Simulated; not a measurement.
# HfAs3: one candidate structure, part 3 of 4

Where does HfAs3 go from the start given, A15 type (Pm-3n, No. 223)?

DFT r2SCAN, scalar-relativistic, plane waves, PAW. Earlier steps stand in the parts before.

## (4) Full relaxation

The input, input.yaml:

```yaml
crystal:
  lattice:
    - [5.3016449971, 0.0, 0.0]
    - [0.0, 5.3016449971, 0.0]
    - [0.0, 0.0, 5.3016449971]
  atoms:
    - { symbol: Hf, position: [0.0, 0.0, 0.0] }
    - { symbol: Hf, position: [0.5, 0.5, 0.5] }
    - { symbol: As, position: [0.0, 0.5, 0.25] }
    - { symbol: As, position: [0.0, 0.5, 0.75] }
    - { symbol: As, position: [0.25, 0.0, 0.5] }
    - { symbol: As, position: [0.75, 0.0, 0.5] }
    - { symbol: As, position: [0.5, 0.75, 0.0] }
    - { symbol: As, position: [0.5, 0.25, 0.0] }
basis:
  ecutwfc: 500
kpoints:
  mp_grid: { grid: [8, 8, 8] }
hamiltonian:
  xc: r2scan
scf:
  occupations: { method: gaussian, width: 0.1 }
output:
  forces: true
  stress: true
  eigenvalues: true
relax:
  adjacent_minimum: "off"
  f_tol: 0.01
  max_steps: 80
  cell: { stress_tol: 0.05 }
```

Run with:

```console
$ dft run input.yaml --threads 1 --pin off --max-ram 2560MiB --backend cpu --events-out ev --progress --plain --runs-dir out
```

Log:

```text
Warning: RAYON_NUM_THREADS=1 ignored (pool sized by the plan → 1); use --threads N
Engine: dft, x86_64-unknown-linux-gnu
Pseudopotentials: kind: paw
Pseudopotential: Hf, paw, valence charge 26, recommended cutoff 500 eV (meta_gga), Hf.paw
Pseudopotential: As, paw, valence charge 15, recommended cutoff 500 eV (meta_gga), As.paw
Functional definition: r2SCAN
  parameter k0 = 0.174
  parameter k1 = 0.065
  parameter a1 = 4.9479
  exchange = r2scan_x(k0 = k0, k1 = k1, a1 = a1)
  correlation = r2scan_c
Crystal: 8 atoms, lattice volume = 149.016 Å³
Basis set: ecut = 500 eV, 3791 PW (Γ), exchange–correlation on 160×160×160 points (64 copies of the dense FFT grid, shifted against one another)
Bands: 86, of which v1, the nominal top of the filled ones, is band 71 counted from 1 (70 counted from 0)
Symmetry: 48 space group operations
Space group: Pm-3n (ITA 223), of the structure as read, at distance tolerance 5.3e-5 Å
k-points: 35 of 512
Non-local potential: Hf, projectors of the file, l = 0: 3, l = 1: 2, l = 2: 2, l = 3: 3
Non-local potential: As, projectors of the file, l = 0: 2, l = 1: 2, l = 2: 3, l = 3: 1
PAW form: soft (Blöchl's): semilocal exchange-correlation on the pseudo side does not see the compensation charge
PAW frozen core: Hf, regenerated for the run's functional (the file was generated under x = pbe(κ = 0.804, μ = 0.2195149727645171), c = pbe(β = 0.06672455060314922))
PAW frozen core: As, regenerated for the run's functional (the file was generated under x = pbe(κ = 0.804, μ = 0.2195149727645171), c = pbe(β = 0.06672455060314922))
PAW one-centre angular grid: Hf, 974 points (default); XC on 160 Gauss nodes
PAW one-centre angular grid: As, 590 points (default); XC on 160 Gauss nodes
Initial density: superposition of atomic densities (neutral atoms: chi_scale 0, normalization atom), corrected by the library's trained network
Initial wavefunctions: pseudopotential atomic-orbital guess
Functional: x = r2scan, c = r2scan; τ floored in thin density (d = 2e-4 eV/Å³)
SCF iter   1: F=—  HF=-60654.959471 eV  |F-HF|=—  |Δ(HF+E_count)|=         —  Δρ=5.65e-3  dr2=5.44e-2  dr2_τ=7.34e-2  ethr=1.77e-3  ⟨swp⟩=5.0  Hψ=9284  notcnv=0  defer=44
preconditioner: auto → Kerker (q_TF=auto, 2.706 Å⁻¹)  [metal: Δε(μ)=0.040 eV  Ē_g=12.270 eV  σ=0.100 eV  W_gap=0.22  n_scr=56 (ndim 8)  ℏωp=24.7 eV  f_vac=0.000  D(μ)=3.93/eV (n_scr^D=26)]
SCF iter   2: F=—  HF=-60655.046634 eV  |F-HF|=—  |Δ(HF+E_count)|=   8.72e-2  Δρ=3.32e-3  dr2=3.47e-2  dr2_τ=1.74e-3  ethr=3.83e-5  ⟨swp⟩=2.0  Hψ=6186  notcnv=0  defer=289
SCF iter   3: F=—  HF=-60655.044697 eV  |F-HF|=—  |Δ(HF+E_count)|=   1.94e-3  Δρ=2.14e-3  dr2=1.17e-2  dr2_τ=5.73e-4  ethr=2.44e-5  ⟨swp⟩=2.0  Hψ=3816  notcnv=0  defer=289
SCF iter   4: F=—  HF=-60655.045618 eV  |F-HF|=—  |Δ(HF+E_count)|=   9.21e-4  Δρ=1.16e-3  dr2=4.30e-3  dr2_τ=8.54e-5  ethr=8.22e-6  ⟨swp⟩=3.0  Hψ=5812  notcnv=0  defer=289
SCF iter   5: F=—  HF=-60655.044605 eV  |F-HF|=—  |Δ(HF+E_count)|=   1.01e-3  Δρ=2.94e-4  dr2=1.50e-4  dr2_τ=5.52e-6  ethr=3.03e-6  ⟨swp⟩=3.0  Hψ=5330  notcnv=0  defer=289
SCF iter   6: F=—  HF=-60655.044617 eV  |F-HF|=—  |Δ(HF+E_count)|=   1.24e-5  Δρ=1.24e-4  dr2=4.89e-5  dr2_τ=1.83e-6  ethr=1.06e-7  ⟨swp⟩=2.0  Hψ=5222  notcnv=0  defer=289
SCF iter   7: F=—  HF=-60655.044622 eV  |F-HF|=—  |Δ(HF+E_count)|=   4.87e-6  Δρ=2.62e-5  dr2=1.11e-6  dr2_τ=2.44e-8  ethr=3.44e-8  ⟨swp⟩=2.0  Hψ=3832  notcnv=0  defer=289
SCF iter   8: F=—  HF=-60655.044624 eV  |F-HF|=—  |Δ(HF+E_count)|=   1.53e-6  Δρ=8.97e-6  dr2=2.30e-7  dr2_τ=6.20e-9  ethr=7.80e-10  ⟨swp⟩=2.0  Hψ=5243  notcnv=0  defer=289
SCF iter   9: F=-60655.044624 eV  HF=-60655.044624 eV  |F-HF|=7.79e-9  |Δ(HF+E_count)|=   3.56e-8  Δρ=2.69e-6  dr2=1.50e-8  dr2_τ=3.41e-9  ethr=7.04e-11  ⟨swp⟩=8.3  Hψ=12809  notcnv=0
SCF 1 converged in 9 iterations: F = -60655.044624 eV  dr2 = 1.50e-8
relax step   1: F+E_penalty+E_count = -60655.04462376 eV  Δ(F+E_penalty+E_count) = +0.000e0 eV  max|allowed force component| = 3.939e-18 eV/Å  Δτ_max = 0.0000 Å  P = -0.795 GPa  Ω = 149.016 Å³  (9 SCF iters, dr2 threshold 1.00e-7 eV, accepted)
Crystal: 8 atoms, lattice volume = 146.199 Å³
Basis set: ecut = 500 eV, 3743 PW (Γ), exchange–correlation on 160×160×160 points (64 copies of the dense FFT grid, shifted against one another)
Initial density: handed on by an earlier stage of this run
Initial wavefunctions: those handed on with the density
iter 1 solved again at ethr=1.94e-5 eV; its pass at ethr=3.10e-3 eV (dr2=2.75e-2 eV) is discarded
SCF iter   1: F=—  HF=-60655.024022 eV  |F-HF|=—  |Δ(HF+E_count)|=         —  Δρ=2.63e-3  dr2=2.90e-2  dr2_τ=1.82e-2  ethr=1.94e-5  ⟨swp⟩=2.0  Hψ=11267  notcnv=0
preconditioner: auto → Kerker (q_TF=auto, 2.715 Å⁻¹)  [metal: Δε(μ)=0.012 eV  Ē_g=12.184 eV  σ=0.100 eV  W_gap=0.07  n_scr=56 (ndim 8)  ℏωp=24.9 eV  f_vac=0.000  D(μ)=3.95/eV (n_scr^D=26)]
SCF iter   2: F=—  HF=-60655.041087 eV  |F-HF|=—  |Δ(HF+E_count)|=   1.71e-2  Δρ=8.15e-4  dr2=2.49e-3  dr2_τ=4.34e-4  ethr=1.94e-5  ⟨swp⟩=2.0  Hψ=4045  notcnv=0
SCF iter   3: F=—  HF=-60655.040957 eV  |F-HF|=—  |Δ(HF+E_count)|=   1.30e-4  Δρ=4.77e-4  dr2=8.29e-4  dr2_τ=1.76e-5  ethr=1.75e-6  ⟨swp⟩=2.8  Hψ=5628  notcnv=0
SCF iter   4: F=—  HF=-60655.040762 eV  |F-HF|=—  |Δ(HF+E_count)|=   1.95e-4  Δρ=2.26e-4  dr2=1.25e-4  dr2_τ=2.25e-6  ethr=5.84e-7  ⟨swp⟩=2.0  Hψ=4789  notcnv=0
SCF iter   5: F=—  HF=-60655.040793 eV  |F-HF|=—  |Δ(HF+E_count)|=   3.18e-5  Δρ=1.05e-4  dr2=2.95e-5  dr2_τ=1.85e-6  ethr=8.79e-8  ⟨swp⟩=2.0  Hψ=5513  notcnv=0
SCF iter   6: F=—  HF=-60655.040787 eV  |F-HF|=—  |Δ(HF+E_count)|=   6.43e-6  Δρ=4.93e-5  dr2=6.11e-6  dr2_τ=1.73e-7  ethr=2.08e-8  ⟨swp⟩=2.1  Hψ=5235  notcnv=0
SCF iter   7: F=-60655.040787 eV  HF=-60655.040787 eV  |F-HF|=1.09e-7  |Δ(HF+E_count)|=   3.90e-7  Δρ=2.12e-5  dr2=7.95e-7  dr2_τ=1.63e-8  ethr=5.63e-10  ⟨swp⟩=2.3  Hψ=11288  notcnv=0
SCF 2 converged in 7 iterations: F = -60655.040787 eV  dr2 = 7.95e-7
relax step   2: F+E_penalty+E_count = -60655.04078675 eV  Δ(F+E_penalty+E_count) = +3.837e-3 eV  max|allowed force component| = 6.921e-18 eV/Å  Δτ_max = 0.0000 Å  P = +1.320 GPa  Ω = 146.199 Å³  energy of the carried Pulay correction = +4.437e-4 eV  (7 SCF iters, dr2 threshold 8.00e-7 eV, rejected (line search))
Crystal: 8 atoms, lattice volume = 147.944 Å³
iter 1 solved again at ethr=8.00e-6 eV; its pass at ethr=3.10e-3 eV (dr2=1.14e-2 eV) is discarded
SCF iter   1: F=—  HF=-60655.041148 eV  |F-HF|=—  |Δ(HF+E_count)|=         —  Δρ=1.64e-3  dr2=1.14e-2  dr2_τ=7.07e-3  ethr=8.00e-6  ⟨swp⟩=2.0  Hψ=11341  notcnv=0
preconditioner: auto → Kerker (q_TF=auto, 2.710 Å⁻¹)  [metal: Δε(μ)=0.008 eV  Ē_g=12.112 eV  σ=0.100 eV  W_gap=0.05  n_scr=56 (ndim 8)  ℏωp=24.8 eV  f_vac=0.000  D(μ)=4.00/eV (n_scr^D=26)]
SCF iter   2: F=—  HF=-60655.047656 eV  |F-HF|=—  |Δ(HF+E_count)|=   6.51e-3  Δρ=5.15e-4  dr2=1.03e-3  dr2_τ=1.63e-4  ethr=8.00e-6  ⟨swp⟩=2.0  Hψ=4046  notcnv=0
SCF iter   3: F=—  HF=-60655.047594 eV  |F-HF|=—  |Δ(HF+E_count)|=   6.21e-5  Δρ=2.92e-4  dr2=3.24e-4  dr2_τ=6.36e-6  ethr=7.26e-7  ⟨swp⟩=2.8  Hψ=5554  notcnv=0
SCF iter   4: F=—  HF=-60655.047515 eV  |F-HF|=—  |Δ(HF+E_count)|=   7.92e-5  Δρ=1.35e-4  dr2=4.55e-5  dr2_τ=8.06e-7  ethr=2.28e-7  ⟨swp⟩=2.0  Hψ=4764  notcnv=0
SCF iter   5: F=—  HF=-60655.047528 eV  |F-HF|=—  |Δ(HF+E_count)|=   1.30e-5  Δρ=6.30e-5  dr2=1.05e-5  dr2_τ=6.32e-7  ethr=3.20e-8  ⟨swp⟩=2.0  Hψ=5513  notcnv=0
SCF iter   6: F=—  HF=-60655.047523 eV  |F-HF|=—  |Δ(HF+E_count)|=   5.57e-6  Δρ=2.91e-5  dr2=2.09e-6  dr2_τ=6.37e-8  ethr=7.40e-9  ⟨swp⟩=2.0  Hψ=5211  notcnv=0
SCF iter   7: F=—  HF=-60655.047522 eV  |F-HF|=—  |Δ(HF+E_count)|=   8.91e-8  Δρ=1.24e-5  dr2=2.63e-7  dr2_τ=6.87e-9  ethr=1.47e-9  ⟨swp⟩=2.3  Hψ=4984  notcnv=0
SCF iter   8: F=—  HF=-60655.047523 eV  |F-HF|=—  |Δ(HF+E_count)|=   2.00e-7  Δρ=5.65e-6  dr2=9.71e-8  dr2_τ=2.45e-9  ethr=1.85e-10  ⟨swp⟩=2.0  Hψ=5511  notcnv=0
SCF iter   9: F=—  HF=-60655.047523 eV  |F-HF|=—  |Δ(HF+E_count)|=   1.76e-8  Δρ=1.14e-6  dr2=3.24e-9  dr2_τ=9.15e-11  ethr=6.84e-11  ⟨swp⟩=2.0  Hψ=3416  notcnv=0
SCF iter  10: F=—  HF=-60655.047523 eV  |F-HF|=—  |Δ(HF+E_count)|=  2.18e-10  Δρ=2.76e-7  dr2=2.87e-10  dr2_τ=5.70e-12  ethr=2.28e-12  ⟨swp⟩=2.0  Hψ=4079  notcnv=0
SCF iter  11: F=-60655.047523 eV  HF=-60655.047523 eV  |F-HF|=7.28e-12  |Δ(HF+E_count)|=  5.09e-11  Δρ=5.10e-8  dr2=2.31e-12  dr2_τ=1.31e-13  ethr=1.00e-12  ⟨swp⟩=4.0  Hψ=10255  notcnv=0
the search or the solves at the SCF's close seem to have found levels that the self-consistency loop had missed (the run counts 1). By its estimate they hold under 1e-12 electrons; where the run keeps them, the occupations were computed again with them
SCF 3 converged in 11 iterations: F = -60655.047523 eV  dr2 = 2.31e-12
relax step   3: F+E_penalty+E_count = -60655.04752261 eV  Δ(F+E_penalty+E_count) = -2.899e-3 eV  max|allowed force component| = 7.246e-18 eV/Å  Δτ_max = 0.0000 Å  P = -0.016 GPa  Ω = 147.944 Å³  energy of the carried Pulay correction = +1.679e-4 eV  (11 SCF iters, accepted)
Initial wavefunctions: pseudopotential atomic-orbital guess (no wavefunctions were taken with the density)
iter 1 solved again at ethr=1.19e-8 eV; its pass at ethr=3.10e-3 eV (dr2=1.69e-5 eV) is discarded
SCF iter   1: F=—  HF=-60655.047366 eV  |F-HF|=—  |Δ(HF+E_count)|=         —  Δρ=4.31e-6  dr2=2.99e-9  dr2_τ=1.94e-8  ethr=1.19e-8  ⟨swp⟩=3.9  Hψ=18031  notcnv=0
preconditioner: auto → Kerker (q_TF=auto, 2.710 Å⁻¹)  [metal: Δε(μ)=0.025 eV  Ē_g=12.123 eV  σ=0.100 eV  W_gap=0.14  n_scr=56 (ndim 8)  ℏωp=24.8 eV  f_vac=0.000  D(μ)=4.03/eV (n_scr^D=26)]
SCF iter   2: F=—  HF=-60655.047361 eV  |F-HF|=—  |Δ(HF+E_count)|=   5.31e-6  Δρ=2.43e-6  dr2=1.29e-9  dr2_τ=7.83e-10  ethr=2.10e-12  ⟨swp⟩=2.9  Hψ=6681  notcnv=0
SCF iter   3: F=—  HF=-60655.047361 eV  |F-HF|=—  |Δ(HF+E_count)|=   7.33e-9  Δρ=9.55e-7  dr2=2.71e-10  dr2_τ=1.56e-10  ethr=1.00e-12  ⟨swp⟩=2.0  Hψ=4395  notcnv=0
SCF iter   4: F=-60655.047361 eV  HF=-60655.047361 eV  |F-HF|=7.28e-12  |Δ(HF+E_count)|=   1.18e-9  Δρ=2.80e-7  dr2=4.00e-11  dr2_τ=1.61e-11  ethr=1.00e-12  ⟨swp⟩=3.2  Hψ=11845  notcnv=0
SCF 4 converged in 4 iterations: F = -60655.047361 eV  dr2 = 4.00e-11
relax step   4: F+E_penalty+E_count = -60655.04736115 eV  Δ(F+E_penalty+E_count) = +1.615e-4 eV  max|allowed force component| = 8.674e-18 eV/Å  Δτ_max = 0.0000 Å  P = -0.017 GPa  Ω = 147.944 Å³  stress off target by 1.69e-2 GPa  SCF on the basis re-selected at this cell (its energy is not comparable with the rows above)  (4 SCF iters)
basis re-selected at this cell: Δ(F+E_penalty+E_count) = +1.615e-4 eV, ΔP = -0.001 GPa vs the last step (what re-selecting the basis moved, of the pressure what is left beyond the Pulay correction that the steps carried, after the strain that the cell walked since its last selection, with what the two solves' SCF thresholds leave and, on support functions, any second-order correction that the steps lacked; it is no measure of the basis error at this ecutwfc). This SCF's stress stands 1.69e-2 GPa from its target on what of the cell is left free (relax.cell.stress_tol is 5.00e-2 GPa) and its largest allowed force component is 8.67e-18 eV/Å (relax.f_tol is 1.00e-2 eV/Å): within both
SCF converged after 4 iterations
Free energy (F): -60655.047361 eV
Harris-Foulkes:  -60655.047361 eV  (|F-HF|=7.28e-12)
Internal energy: -60655.027211 eV  (E = F + TS)
E sigma→0 (E₀):  -60655.037286 eV
Entropy (-TS):   -0.020150 eV (-2.519 meV/atom)
Fermi energy:    15.645173 eV
--- Per-component energies (eV) ---
  E_band       = -1179.750512
  E_kinetic    = 1464.369017
  E_local      = -18929.349305  (includes V_loc(G=0)·N_el)
  E_nonlocal   = -6520.661609
  E_hartree    = 9834.077228
  E_xc         = -1013.521930
  E_vxc        = -1096.210922  (∫ρ·V_xc dr)
  E_paw        = -24982.938251  (= ΣΔE_a)
  E_vpaw       = 4178.125390  (= ΣTr[D̂ρ^β])
  E_aug_tail   = -0.000036  (compensation charges beyond the density's cutoff)
  E_vtau       = 55.821449  (kinetic-family band-sum trace: ∫τ·v_τ [+ j·A + Jᵃ·Aᵃ] dr)
  E_ewald      = -20498.900923
  E_core_change = -8.101403  (= ΣΔE_core)
  E_smearing   = -0.020150  (= −TS)
  E_closure    = 0.000000  (closes the sum)
  Σ components = -60655.047361   (vs F -60655.047361, Δ=0.00e0)
--- Forces (eV/Å), atoms counted from 1 ---
  atom   1  Hf     0.00000000    -0.00000000    -0.00000000
  atom   2  Hf     0.00000000     0.00000000    -0.00000000
  atom   3  As    -0.00000000     0.00000000     0.00000000
  atom   4  As     0.00000000    -0.00000000     0.00000000
  atom   5  As    -0.00000000    -0.00000000     0.00000000
  atom   6  As     0.00000000     0.00000000    -0.00000000
  atom   7  As     0.00000000    -0.00000000    -0.00000000
  atom   8  As    -0.00000000     0.00000000     0.00000000
  max |Σ_I F_I| component: 2.39e-18 eV/Å
--- Stress (GPa, compression-positive) ---
       -0.016931      -0.000000       0.000000
       -0.000000      -0.016931      -0.000000
        0.000000      -0.000000      -0.016931
  P = ⅓ Tr σ = -0.0169 GPa (-0.169 kbar)
--- Band table (eV; the first three rows and the last of 35) ---
  k-point 0: bands = ["-48.6477", "-48.6473", "-20.8767", "-20.8736", "-20.8736", "-20.8105", "-20.8105", "-20.8105", "-20.7981", "-20.7981", "-20.7981", "-20.7608", "-20.7608", "-20.7608", "-20.7589", "-20.7589", "-20.7589", "-20.7453", "-20.7453", "-20.7453", "-20.7207", "-20.7194", "-20.7194", "-20.7166", "-20.7142", "-20.7142", "-20.7142", "-20.7106", "-20.7106", "-20.7106", "-20.6996", "-20.6996", "-16.6419", "-16.6419", "-16.6419", "-16.6274", "-16.6274", "-16.6274", "0.5289", "2.8891", "2.8891", "2.8891", "2.9024", "2.9024", "2.9024", "2.9038", "2.9051", "2.9051", "2.9051", "2.9073", "2.9073", "2.9073", "2.9083", "3.4918", "3.4918", "6.4027", "6.4027", "6.4027", "9.7061", "9.7061", "10.1298", "11.0413", "11.0413", "11.0413", "12.2596", "12.2596", "12.2596", "15.0541", "15.0541", "15.0541", "15.2110", "15.2110", "15.2110", "18.6295", "18.6295", "19.5220", "19.5220", "19.6889", "19.8400", "21.2317", "21.2317", "21.2317", "21.8089", "21.8089", "21.8089", "21.9187"]
  k-point 1: bands = ["-48.6477", "-48.6474", "-20.8759", "-20.8736", "-20.8694", "-20.8098", "-20.8096", "-20.8096", "-20.7985", "-20.7973", "-20.7973", "-20.7619", "-20.7619", "-20.7607", "-20.7594", "-20.7594", "-20.7590", "-20.7502", "-20.7454", "-20.7454", "-20.7202", "-20.7194", "-20.7193", "-20.7167", "-20.7147", "-20.7147", "-20.7144", "-20.7109", "-20.7101", "-20.7101", "-20.6998", "-20.6997", "-16.6420", "-16.6414", "-16.6414", "-16.6286", "-16.6279", "-16.6279", "0.6138", "2.8885", "2.8899", "2.8899", "2.8992", "2.9022", "2.9022", "2.9039", "2.9046", "2.9052", "2.9052", "2.9069", "2.9072", "2.9072", "2.9081", "3.3436", "3.5704", "6.1888", "6.4068", "6.4068", "9.4302", "9.7453", "10.4621", "10.7525", "10.7525", "11.6374", "12.3327", "12.6229", "12.6229", "14.6195", "14.8815", "15.0607", "15.0607", "15.3197", "15.3197", "18.6233", "18.7686", "19.0562", "19.4874", "19.6676", "20.2443", "20.5463", "20.5463", "21.1970", "21.4875", "21.4875", "21.8420", "21.8804"]
  k-point 2: bands = ["-48.6476", "-48.6474", "-20.8754", "-20.8739", "-20.8556", "-20.8081", "-20.8076", "-20.8076", "-20.7994", "-20.7946", "-20.7946", "-20.7662", "-20.7662", "-20.7642", "-20.7605", "-20.7596", "-20.7596", "-20.7592", "-20.7456", "-20.7456", "-20.7194", "-20.7191", "-20.7189", "-20.7170", "-20.7155", "-20.7155", "-20.7149", "-20.7117", "-20.7092", "-20.7092", "-20.7001", "-20.6999", "-16.6419", "-16.6398", "-16.6398", "-16.6317", "-16.6295", "-16.6295", "0.8635", "2.8816", "2.8920", "2.8920", "2.8932", "2.8983", "2.9018", "2.9018", "2.9043", "2.9055", "2.9055", "2.9061", "2.9071", "2.9071", "2.9075", "2.9446", "3.7990", "5.7222", "6.4170", "6.4170", "9.1327", "9.8149", "10.3215", "10.3215", "11.3634", "12.5488", "12.6735", "13.2152", "13.2152", "13.5966", "14.4454", "15.0761", "15.0761", "15.6887", "15.6887", "18.2561", "18.4396", "18.8239", "19.3974", "19.5836", "19.5836", "19.6467", "20.3646", "20.9242", "20.9242", "21.2071", "21.7736", "21.7939"]
  k-point 34: bands = ["-48.6475", "-48.6475", "-20.8103", "-20.8103", "-20.8103", "-20.8103", "-20.8103", "-20.8103", "-20.7839", "-20.7839", "-20.7839", "-20.7839", "-20.7812", "-20.7812", "-20.7812", "-20.7812", "-20.7812", "-20.7812", "-20.7774", "-20.7774", "-20.7186", "-20.7186", "-20.7186", "-20.7186", "-20.7186", "-20.7186", "-20.7069", "-20.7069", "-20.7069", "-20.7069", "-20.7069", "-20.7069", "-16.6390", "-16.6390", "-16.6390", "-16.6390", "-16.6390", "-16.6390", "2.8903", "2.8903", "2.8903", "2.8903", "2.8903", "2.8903", "2.9048", "2.9048", "2.9048", "2.9048", "2.9048", "2.9048", "2.9050", "2.9050", "3.7846", "3.7846", "3.7846", "3.7846", "3.7846", "3.7846", "9.0561", "9.0561", "13.8802", "13.8802", "13.8802", "13.8802", "14.4947", "14.4947", "14.4947", "14.4947", "14.4947", "14.4947", "14.8744", "14.8744", "14.8744", "14.8744", "14.8744", "14.8744", "19.3918", "19.3918", "19.3918", "19.3918", "19.3918", "19.3918", "21.7210", "21.7210", "21.7210", "21.7210"]
--- Relaxed structure (3 steps of the walk, 2 accepted, 1 SCFs on fresh bases) ---
  F+E_penalty+E_count = -60655.04736115 eV   max|allowed force component| = 8.674e-18 eV/Å   (the final SCF, on the basis selected at the relaxed cell)
  cell:  # Å, volume = 147.9439 Å³
    - [5.2889043534308815, -3.851859888774472e-34, 1.2839532962581572e-34]
    - [-2.5679065925163143e-34, 5.2889043534308815, 8.024708101613482e-36]
    - [0.0, 8.024708101613482e-36, 5.2889043534308815]
  atoms:
    - { symbol: Hf, position: [3.420440170664846e-36, 2.342129408132433e-36, -2.956300925380161e-37] }
    - { symbol: Hf, position: [0.5, 0.5, 0.5] }
    - { symbol: As, position: [1.1500010599728845e-36, 0.5, 0.25] }
    - { symbol: As, position: [-7.931755382794967e-36, 0.5, 0.75] }
    - { symbol: As, position: [0.25, -3.4647107770224144e-35, 0.5] }
    - { symbol: As, position: [0.75, 2.2870683033972272e-35, 0.5] }
    - { symbol: As, position: [0.5, 0.75, 2.9208253142755956e-36] }
    - { symbol: As, position: [0.5, 0.25, -1.0642683331368823e-37] }
```

Wall time 68 s (1 thread of AMD EPYC 9B45 (Zen 5), shared host); peak memory 0.97 GiB.

The steps of the relaxation:

```
step  energy from step 1 (eV/cell)  largest force component (eV/Å)  pressure (GPa)  volume (Å³)
   1                        0.0000                          0.0000           -0.80       149.02
   2                        0.0038                          0.0000            1.32       146.20
   3                       -0.0029                          0.0000           -0.02       147.94
   4                       -0.0027                          0.0000           -0.02       147.94
```

Step 1 is the start. Step 4 repeats the geometry before it on a plane-wave basis chosen anew for that cell, so its energy need not be comparable with the rows above. Step 2 was tried and not accepted.

|  | before | after | change |
| --- | --- | --- | --- |
| a (Å) | 5.302 | 5.289 | -0.2 % |
| b (Å) | 5.302 | 5.289 | -0.2 % |
| c (Å) | 5.302 | 5.289 | -0.2 % |
| volume (Å³/atom) | 18.63 | 18.49 | -0.7 % |
| shortest distance (Å) | 2.651 | 2.644 | -0.2 % |
| space group (0.01 Å) | Pm-3n | Pm-3n | same |

Forces and stress were held to the start's 48 operations: a distortion of lower symmetry was not tested.

(Part 3 of 4 ends here.)
